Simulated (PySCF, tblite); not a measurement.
# C₃H₁₁Ge₂NS: geometry, infrared bands and NMR shifts

What infrared bands and NMR shifts should C₃H₁₁Ge₂NS (`C=C[CH2][GeH2][Ge@@H]([NH2])[SH]`) show?

Computed with tblite 0.8.0 and PySCF 2.14.0, with density-fitted response routines of our own, on a single molecule in the gas phase. Atoms count from 0, in the outputs and in this text.

### 1 The molecule as given

18 atoms, charge 0, multiplicity 1; geometry from: force field or distance geometry start.

Bonds of the start (Å): C0–C1 1.31, C1–C2 1.50, C2–Ge3 1.94, Ge3–Ge4 2.39, Ge4–N5 1.86, Ge4–S6 2.22, C0–H7 1.10, C0–H8 1.09, C1–H9 1.09, C2–H10 1.09, C2–H11 1.11, Ge3–H12 1.56, Ge3–H13 1.54, Ge4–H14 1.57, N5–H15 1.05, N5–H16 1.05, S6–H17 1.41.

### 2 Geometry optimisation with GFN2-xTB

What the job is given:

```
{"job": {"kind": "relax", "xc": "GFN2-xTB", "basis": "xTB"}, "charge": 0, "multiplicity": 1}
C     -3.522800     0.069000    -0.862700
C     -2.551500    -0.011900     0.018800
C     -1.205400     0.620000    -0.155600
Ge     0.071800    -0.845600    -0.136100
Ge     2.165300     0.084100    -0.809000
N      2.663000     1.454800     0.338200
S      3.755800    -1.461400    -0.814600
H     -3.409100     0.638100    -1.800900
H     -4.452900    -0.439500    -0.614900
H     -2.726800    -0.580100     0.933700
H     -1.000700     1.301700     0.666300
H     -1.168200     1.092500    -1.154000
H     -0.305700    -1.934600    -1.188600
H      0.170100    -1.498500     1.259300
H      2.017400     0.649300    -2.264700
H      3.584300     1.217700     0.784000
H      2.705000     2.390300    -0.141100
H      3.201700    -2.739700    -0.599200
```

Launch:

```console
> OMP_NUM_THREADS=1 python probes_run.py task.json out
```

One launch serves the whole session: the jobs run in the order shown.

**Question.** This job is followed by: GFN2-xTB harmonic vibrations, gas phase; GIAO PBE0/pcSseg-1 NMR shielding, non-relativistic, gas phase. Predict these results of the whole session: strongest single infrared mode (GFN2-xTB); zero-point energy (GFN2-xTB); 13C shifts against TMS (PBE0/pcSseg-1); 1H shifts against TMS (PBE0/pcSseg-1, means over atoms taken as alike); 73Ge shifts against GeMe4 (PBE0/pcSseg-1); 15N shifts against NH3 (PBE0/pcSseg-1); 33S shifts against CS2 (PBE0/pcSseg-1).

As calculated:

| quantity | value |
| --- | --- |
| strongest single infrared mode (GFN2-xTB) | 1927 cm⁻¹, 552 km/mol |
| zero-point energy (GFN2-xTB) | 77.0 kcal/mol |
| 13C shifts against TMS (PBE0/pcSseg-1) | 143.7, 121.3, 23.3 ppm |
| 1H shifts against TMS (PBE0/pcSseg-1, means over atoms taken as alike) | 6.18, 6.01, 5.38, 5.24, 3.95, 3.54, 2.12, 2.11, 0.49, -0.06 ppm |
| 73Ge shifts against GeMe4 (PBE0/pcSseg-1) | -7, -206 ppm |
| 15N shifts against NH3 (PBE0/pcSseg-1) | 19.3 ppm |
| 33S shifts against CS2 (PBE0/pcSseg-1) | -215 ppm |

What this shows: The optimisation took 120 steps and gained 0.554 eV; among the close pairs (by a distance rule), S6–H17 changed most, from 1.410 to 1.323 Å. All 48 modes are real, so the xTB geometry is a minimum. The strongest single mode, at 1927 cm⁻¹, moves mainly H12 and H13. GFN2-xTB is a fitted tight-binding method: band positions and strengths are rough. Its intensities can rank the bands wrongly. The most deshielded carbon is C1 (alkene CH), at 143.7 ppm: the olefinic region. The most deshielded hydrogen is H9 (hydrogen on an alkene CH), at 6.18 ppm: a vinylic proton, deshielded by the sp2 carbon and the C=C anisotropy. At PBE0/pcSseg-1: The largest span, 273 ppm, is at Ge3, where the paramagnetic term is -1222 ppm. Spin-orbit coupling is left out, which matters for shieldings and couplings at and beside the heavy atoms.

Wall time with 18 atoms in the input: PBE0/pcSseg-1 NMR shielding in PySCF, 99 s, on one thread of Arm Neoverse N1. The hosts were shared, so the times are rough.
